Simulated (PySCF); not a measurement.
**HAt at other levels of theory**

Aim: see what other levels and later steps give for HAt.

The runs use PySCF 2.14.0; each script names its method and basis.

8 further runs of the same task are left out: 3 for a known fault of the program, 5 that didn't finish.

## (1) The system as given

HAt: 2 atoms, charge 0, spin multiplicity 1.

Bond lengths: H1–At2 1.745 Å.

## (2) The run that the others are compared with

input.py reads:

```python
from pyscf import gto, dft
from pyscf.geomopt.geometric_solver import optimize

mol = gto.M(
    atom='H 0 0 0; At 0 0 1.745',
    basis='def2-svp',
    ecp={'At': 'def2-svp'},
    charge=0,
    spin=0,
    verbose=3,
)
mf = dft.RKS(mol, xc='hcth407')
mf.kernel()
g = mf.nuc_grad_method()
g.grid_response = True
mol_eq = optimize(g.as_scanner(), maxsteps=30)
print('optimised geometry (angstrom)')
print(mol_eq.tostring('raw'))
print('orbital energies (hartree):', mf.mo_energy[..., max(0, mol.nelec[1]-3):mol.nelec[0]+3].round(4))
```

Started as:

```
$ OMP_NUM_THREADS=1 python input.py
```

What it wrote:

```text
converged SCF energy = -263.743912462953
input.py

Current date and time:

#|     Arguments passed to driver run_optimizer():      |#
logIni                    <dir>
maxiter                   30
----------------------------------------------------------
Custom engine selected.
Bonds will be generated from interatomic distances less than 1.20 times sum of covalent radii
6 internal coordinates being used (instead of 6 Cartesians)
Internal coordinate system (atoms numbered from 1):
Distance 1-2
Translation-X 1-2
Translation-Y 1-2
Translation-Z 1-2
Rotation-A 1-2
Rotation-B 1-2
Rotation-C 1-2
> ===== Optimization Info: ====
> Job type: Energy minimization
> Maximum number of optimization cycles: 30
> Initial / maximum trust radius (Angstrom): 0.100 / 0.300
> Convergence Criteria:
> Will converge when all 5 criteria are reached:
>  |Delta-E| < 1.00e-06
>  RMS-Grad  < 3.00e-04
>  Max-Grad  < 4.50e-04
>  RMS-Disp  < 1.20e-03
>  Max-Disp  < 1.80e-03
> === End Optimization Info ===

Geometry optimization cycle 1
Cartesian coordinates (Angstrom)
 Atom        New coordinates             dX        dY        dZ
   H   0.000000   0.000000   0.000000    0.000000  0.000000  0.000000
  At   0.000000   0.000000   1.745000    0.000000  0.000000  0.000000

WARN: Mole.unit (angstrom) is changed to Bohr

converged SCF energy = -263.743912462951
--------------- RKS_Scanner gradients ---------------
         x                y                z
0 H    -0.0000000000     0.0000000000    -0.0088400689
1 At     0.0000000000    -0.0000000000     0.0088400689
----------------------------------------------
cycle 1: E = -263.743912463  dE = -263.744  norm(grad) = 0.0125017
Step    0 : Gradient = 8.840e-03/8.840e-03 (rms/max) Energy = -263.7439124630
Hessian Eigenvalues: 5.00000e-02 5.00000e-02 5.00000e-02 ... 5.00000e-02 5.00000e-02 9.45009e-02

Geometry optimization cycle 2
Cartesian coordinates (Angstrom)
 Atom        New coordinates             dX        dY        dZ
   H   0.000000  -0.000000   0.024751    0.000000 -0.000000  0.024751
  At  -0.000000   0.000000   1.720249   -0.000000  0.000000 -0.024751
converged SCF energy = -263.744046601572
--------------- RKS_Scanner gradients ---------------
         x                y                z
0 H    -0.0000000000    -0.0000000000     0.0065316622
1 At     0.0000000000     0.0000000000    -0.0065316622
----------------------------------------------
cycle 2: E = -263.744046602  dE = -0.000134139  norm(grad) = 0.00923717
Step    1 : Displace = 2.475e-02/2.475e-02 (rms/max) Trust = 1.000e-01 (=) Grad = 6.532e-03/6.532e-03 (rms/max) E (change) = -263.7440466016 (-1.341e-04) Quality = 0.324
Hessian Eigenvalues: 5.00000e-02 5.00000e-02 5.00000e-02 ... 5.00000e-02 5.00000e-02 1.64325e-01

Geometry optimization cycle 3
Cartesian coordinates (Angstrom)
 Atom        New coordinates             dX        dY        dZ
   H   0.000000   0.000000   0.014234    0.000000  0.000000 -0.010517
  At  -0.000000  -0.000000   1.730766   -0.000000 -0.000000  0.010517
converged SCF energy = -263.744166107082
--------------- RKS_Scanner gradients ---------------
         x                y                z
0 H     0.0000000000     0.0000000000    -0.0004117398
1 At    -0.0000000000    -0.0000000000     0.0004117398
----------------------------------------------
cycle 3: E = -263.744166107  dE = -0.000119506  norm(grad) = 0.000582288
Step    2 : Displace = 1.052e-02/1.052e-02 (rms/max) Trust = 1.000e-01 (=) Grad = 4.117e-04/4.117e-04 (rms/max) E (change) = -263.7441661071 (-1.195e-04) Quality = 0.921
Hessian Eigenvalues: 5.00000e-02 5.00000e-02 5.00000e-02 ... 5.00000e-02 5.00000e-02 1.74683e-01

Geometry optimization cycle 4
Cartesian coordinates (Angstrom)
 Atom        New coordinates             dX        dY        dZ
   H   0.000000  -0.000000   0.014858   -0.000000 -0.000000  0.000624
  At  -0.000000   0.000000   1.730142    0.000000  0.000000 -0.000624
converged SCF energy = -263.744166613849
--------------- RKS_Scanner gradients ---------------
         x                y                z
0 H    -0.0000000000    -0.0000000000    -0.0000174763
1 At     0.0000000000     0.0000000000     0.0000174763
----------------------------------------------
cycle 4: E = -263.744166614  dE = -5.06767e-07  norm(grad) = 2.47152e-05
Step    3 : Displace = 6.237e-04/6.237e-04 (rms/max) Trust = 1.414e-01 (+) Grad = 1.748e-05/1.748e-05 (rms/max) E (change) = -263.7441666138 (-5.068e-07) Quality = 1.044
Hessian Eigenvalues: 5.00000e-02 5.00000e-02 5.00000e-02 ... 5.00000e-02 5.00000e-02 1.74683e-01
Converged! =D

    #| If this code has benefited your research, please support us by citing: |#
    #| Wang, L.-P.; Song, C.C. (2016) "Geometry optimization made simple with |#
    #| translation and rotation coordinates", J. Chem, Phys. 144, 214108.     |#
    #|                                     |#
optimised geometry (angstrom)
H           0.00000000       -0.00000000        0.01485754
At         -0.00000000        0.00000000        1.73014246
orbital energies (hartree): [-0.3645 -0.2324 -0.2324 -0.0784  0.2132  0.2664]
```

Run time: 3.9 s. Hardware: 1 thread of Intel Xeon 6975P-C, shared host; peak memory 0.23 GiB.

Base result: at the starting geometry E(SCF) = -263.743912 Eh, optimised bond 1.715 Å in 4 steps; the optimisation lowers the energy by 0.007 eV.

Relaxation path:

| step | energy from step 1 (hartree) |
| --- | --- |
| 1 | 0.000000 |
| 2 | -0.000134 |
| 3 | -0.000254 |
| 4 | -0.000254 |

The bond:

| bond | before (Å) | after (Å) | change (Å) |
| --- | --- | --- | --- |
| H1–At2 | 1.745 | 1.715 | -0.030 |

## (3) Population analysis

Variant 1 changes step after the SCF: optimize → analyze.

input.py reads:

```python
from pyscf import gto, dft

mol = gto.M(
    atom='H 0 0 0; At 0 0 1.745',
    basis='def2-svp',
    ecp={'At': 'def2-svp'},
    charge=0,
    spin=0,
    verbose=3,
)
mf = dft.RKS(mol, xc='hcth407')
mf.kernel()
mf.mulliken_pop()
mf.dip_moment()
print('orbital energies (hartree):', mf.mo_energy[..., max(0, mol.nelec[1]-3):mol.nelec[0]+3].round(4))
```

Started as:

```
$ OMP_NUM_THREADS=1 python input.py
```

What it wrote:

```text
converged SCF energy = -263.743912462953
 ** Mulliken pop  **
pop of  0 H 1s            0.66116
pop of  0 H 2s            0.26982
pop of  0 H 2px           0.00392
pop of  0 H 2py           0.00392
pop of  0 H 2pz           0.01158
pop of  1 At 5s           2.85509
pop of  1 At 6s          -0.76274
pop of  1 At 7s           1.40600
pop of  1 At 8s           0.47712
pop of  1 At 5px          1.05366
pop of  1 At 5py          1.05366
pop of  1 At 5pz          1.08105
pop of  1 At 6px          0.97200
pop of  1 At 6py          0.97200
pop of  1 At 6pz          0.93608
pop of  1 At 7px          0.97634
pop of  1 At 7py          0.97634
pop of  1 At 7pz          0.62712
pop of  1 At 8px          0.99380
pop of  1 At 8py          0.99380
pop of  1 At 8pz          0.42021
pop of  1 At 5dxy         1.96238
pop of  1 At 5dyz         1.96121
pop of  1 At 5dz^2        1.96062
pop of  1 At 5dxz         1.96121
pop of  1 At 5dx2-y2      1.96238
pop of  1 At 6dxy         0.03762
pop of  1 At 6dyz         0.03907
pop of  1 At 6dz^2        0.05687
pop of  1 At 6dxz         0.03907
pop of  1 At 6dx2-y2      0.03762
 ** Mulliken atomic charges  **
charge of    0H =      0.04960
charge of    1At =     -0.04960
Dipole moment(X, Y, Z, Debye): -0.00000,  0.00000, -0.08829
orbital energies (hartree): [-0.3645 -0.2324 -0.2324 -0.0784  0.2132  0.2664]
```

Run time: 0.98 s. Hardware: 1 thread of Intel Xeon 6975P-C, shared host.

Result: E(SCF) = -263.743912 Eh (no change), μ = 0.09 D.

The bond length is a typed value, not an optimised one.

## (4) Wb97x

Variant 2 changes functional: hcth407 → wb97x.

input.py: that of step 2 with these lines changed.

```diff
@@ -11,3 +11,3 @@
 )
-mf = dft.RKS(mol, xc='hcth407')
+mf = dft.RKS(mol, xc='wb97x')
 mf.kernel()
```

Started as:

```
$ OMP_NUM_THREADS=1 python input.py
```

What it wrote:

```text
converged SCF energy = -263.118149512177
input.py

Current date and time:

#|     Arguments passed to driver run_optimizer():      |#
logIni                    <dir>
maxiter                   30
----------------------------------------------------------
Custom engine selected.
Bonds will be generated from interatomic distances less than 1.20 times sum of covalent radii
6 internal coordinates being used (instead of 6 Cartesians)
Internal coordinate system (atoms numbered from 1):
Distance 1-2
Translation-X 1-2
Translation-Y 1-2
Translation-Z 1-2
Rotation-A 1-2
Rotation-B 1-2
Rotation-C 1-2
> ===== Optimization Info: ====
> Job type: Energy minimization
> Maximum number of optimization cycles: 30
> Initial / maximum trust radius (Angstrom): 0.100 / 0.300
> Convergence Criteria:
> Will converge when all 5 criteria are reached:
>  |Delta-E| < 1.00e-06
>  RMS-Grad  < 3.00e-04
>  Max-Grad  < 4.50e-04
>  RMS-Disp  < 1.20e-03
>  Max-Disp  < 1.80e-03
> === End Optimization Info ===

Geometry optimization cycle 1
Cartesian coordinates (Angstrom)
 Atom        New coordinates             dX        dY        dZ
   H   0.000000   0.000000   0.000000    0.000000  0.000000  0.000000
  At   0.000000   0.000000   1.745000    0.000000  0.000000  0.000000

WARN: Mole.unit (angstrom) is changed to Bohr

converged SCF energy = -263.118149512177
--------------- RKS_Scanner gradients ---------------
         x                y                z
0 H    -0.0000000000     0.0000000000    -0.0133544615
1 At     0.0000000000    -0.0000000000     0.0133544615
----------------------------------------------
cycle 1: E = -263.118149512  dE = -263.118  norm(grad) = 0.0188861
Step    0 : Gradient = 1.335e-02/1.335e-02 (rms/max) Energy = -263.1181495122
Hessian Eigenvalues: 5.00000e-02 5.00000e-02 5.00000e-02 ... 5.00000e-02 5.00000e-02 9.45009e-02

Geometry optimization cycle 2
Cartesian coordinates (Angstrom)
 Atom        New coordinates             dX        dY        dZ
   H   0.000000  -0.000000   0.037391    0.000000 -0.000000  0.037391
  At  -0.000000   0.000000   1.707609   -0.000000  0.000000 -0.037391
converged SCF energy = -263.118314526695
--------------- RKS_Scanner gradients ---------------
         x                y                z
0 H    -0.0000000000     0.0000000000     0.0123590013
1 At     0.0000000000    -0.0000000000    -0.0123590013
----------------------------------------------
cycle 2: E = -263.118314527  dE = -0.000165015  norm(grad) = 0.0174783
Step    1 : Displace = 3.739e-02/3.739e-02 (rms/max) Trust = 1.000e-01 (=) Grad = 1.236e-02/1.236e-02 (rms/max) E (change) = -263.1183145267 (-1.650e-04) Quality = 0.175
Hessian Eigenvalues: 5.00000e-02 5.00000e-02 5.00000e-02 ... 5.00000e-02 5.00000e-02 1.81958e-01

Geometry optimization cycle 3
Cartesian coordinates (Angstrom)
 Atom        New coordinates             dX        dY        dZ
   H   0.000000  -0.000000   0.019419   -0.000000 -0.000000 -0.017971
  At  -0.000000   0.000000   1.725581    0.000000  0.000000  0.017971
converged SCF energy = -263.118688907003
--------------- RKS_Scanner gradients ---------------
         x                y                z
0 H    -0.0000000000    -0.0000000000    -0.0010034759
1 At     0.0000000000     0.0000000000     0.0010034759
----------------------------------------------
cycle 3: E = -263.118688907  dE = -0.00037438  norm(grad) = 0.00141913
Step    2 : Displace = 1.797e-02/1.797e-02 (rms/max) Trust = 1.870e-02 (-) Grad = 1.003e-03/1.003e-03 (rms/max) E (change) = -263.1186889070 (-3.744e-04) Quality = 0.892
Hessian Eigenvalues: 5.00000e-02 5.00000e-02 5.00000e-02 ... 5.00000e-02 5.00000e-02 1.96731e-01

Geometry optimization cycle 4
Cartesian coordinates (Angstrom)
 Atom        New coordinates             dX        dY        dZ
   H   0.000000   0.000000   0.020769    0.000000  0.000000  0.001350
  At  -0.000000  -0.000000   1.724231   -0.000000 -0.000000 -0.001350
converged SCF energy = -263.118691645549
--------------- RKS_Scanner gradients ---------------
         x                y                z
0 H    -0.0000000000     0.0000000000    -0.0000672213
1 At     0.0000000000    -0.0000000000     0.0000672213
----------------------------------------------
cycle 4: E = -263.118691646  dE = -2.73855e-06  norm(grad) = 9.50653e-05
Step    3 : Displace = 1.350e-03/1.350e-03 (rms/max) Trust = 2.644e-02 (+) Grad = 6.722e-05/6.722e-05 (rms/max) E (change) = -263.1186916455 (-2.739e-06) Quality = 1.070
Hessian Eigenvalues: 5.00000e-02 5.00000e-02 5.00000e-02 ... 5.00000e-02 5.00000e-02 1.83553e-01

Geometry optimization cycle 5
Cartesian coordinates (Angstrom)
 Atom        New coordinates             dX        dY        dZ
   H   0.000000   0.000000   0.020866    0.000000 -0.000000  0.000097
  At  -0.000000  -0.000000   1.724134   -0.000000  0.000000 -0.000097
converged SCF energy = -263.118691658105
--------------- RKS_Scanner gradients ---------------
         x                y                z
0 H     0.0000000000    -0.0000000000     0.0000003099
1 At    -0.0000000000     0.0000000000    -0.0000003099
----------------------------------------------
cycle 5: E = -263.118691658  dE = -1.25567e-08  norm(grad) = 4.3833e-07
Step    4 : Displace = 9.690e-05/9.690e-05 (rms/max) Trust = 3.739e-02 (+) Grad = 3.099e-07/3.099e-07 (rms/max) E (change) = -263.1186916581 (-1.256e-08) Quality = 1.020
Hessian Eigenvalues: 5.00000e-02 5.00000e-02 5.00000e-02 ... 5.00000e-02 5.00000e-02 1.83553e-01
Converged! =D

    #| If this code has benefited your research, please support us by citing: |#
    #| Wang, L.-P.; Song, C.C. (2016) "Geometry optimization made simple with |#
    #| translation and rotation coordinates", J. Chem, Phys. 144, 214108.     |#
    #|                                     |#
optimised geometry (angstrom)
H           0.00000000        0.00000000        0.02086551
At         -0.00000000       -0.00000000        1.72413449
orbital energies (hartree): [-0.4871 -0.352  -0.352   0.035   0.3314  0.3911]
```

It took 6.1 s on 1 thread of Intel Xeon 6975P-C, shared host.

This run: at the starting geometry E(SCF) = -263.118150 Eh, optimised bond 1.703 Å in 5 steps; the optimisation lowers the energy by 0.015 eV.

Relaxation path:

| step | energy from step 1 (hartree) |
| --- | --- |
| 1 | 0.000000 |
| 2 | -0.000165 |
| 3 | -0.000539 |
| 4 | -0.000542 |
| 5 | -0.000542 |

The bond:

| bond | before (Å) | after (Å) | change (Å) |
| --- | --- | --- | --- |
| H1–At2 | 1.745 | 1.703 | -0.042 |

## (5) MP2 (RHF)

Variant 3 changes step after the SCF: optimize → mp2; SCF type: RKS → RHF; functional: hcth407 → none (Hartree–Fock).

input.py reads:

```python
from pyscf import gto, scf, mp

mol = gto.M(
    atom='H 0 0 0; At 0 0 1.745',
    basis='def2-svp',
    ecp={'At': 'def2-svp'},
    charge=0,
    spin=0,
    verbose=3,
)
mf = scf.RHF(mol)
mf.kernel()
mp.MP2(mf).kernel()
mf.dip_moment()
print('orbital energies (hartree):', mf.mo_energy[..., max(0, mol.nelec[1]-3):mol.nelec[0]+3].round(4))
```

Started as:

```
$ OMP_NUM_THREADS=1 python input.py
```

What it wrote:

```text
converged SCF energy = -261.921606933228
E(RMP2) = -262.051438676845  E_corr = -0.129831743617142
E(SCS-RMP2) = -262.044983906675  E_corr = -0.123376973446572
Dipole moment(X, Y, Z, Debye):  0.00000, -0.00000, -0.14381
orbital energies (hartree): [-0.5051 -0.3632 -0.3632  0.0766  0.4006  0.4558]
```

Wall time 0.54 s (1 thread of Intel Xeon 6975P-C, shared host).

Result: E(SCF) = -261.921607 Eh, E(MP2) − E(SCF) = -0.12983 Eh, μ = 0.14 D (of the SCF density).

The bond length is a typed value, not an optimised one.

## (6) Gradient

Variant 4 changes step after the SCF: optimize → gradient.

input.py reads:

```python
from pyscf import gto, dft

mol = gto.M(
    atom='H 0 0 0; At 0 0 1.745',
    basis='def2-svp',
    ecp={'At': 'def2-svp'},
    charge=0,
    spin=0,
    verbose=3,
)
mf = dft.RKS(mol, xc='hcth407')
mf.kernel()
g = mf.nuc_grad_method()
g.grid_response = True
g.kernel()
mf.dip_moment()
print('orbital energies (hartree):', mf.mo_energy[..., max(0, mol.nelec[1]-3):mol.nelec[0]+3].round(4))
```

Started as:

```
$ OMP_NUM_THREADS=1 python input.py
```

What it wrote:

```text
converged SCF energy = -263.743912462953
--------------- RKS gradients ---------------
         x                y                z
0 H     0.0000000000     0.0000000000    -0.0088399525
1 At    -0.0000000000    -0.0000000000     0.0088399525
----------------------------------------------
Dipole moment(X, Y, Z, Debye): -0.00000,  0.00000, -0.08829
orbital energies (hartree): [-0.3645 -0.2324 -0.2324 -0.0784  0.2132  0.2664]
```

Run time: 1.4 s. Hardware: 1 thread of Intel Xeon 6975P-C, shared host.

Result: E(SCF) = -263.743912 Eh (no change), μ = 0.09 D, gradient on the second atom 0.0088 Eh/bohr.

The bond length is a typed value, not an optimised one.

(Part 1 of 2 ends here.)
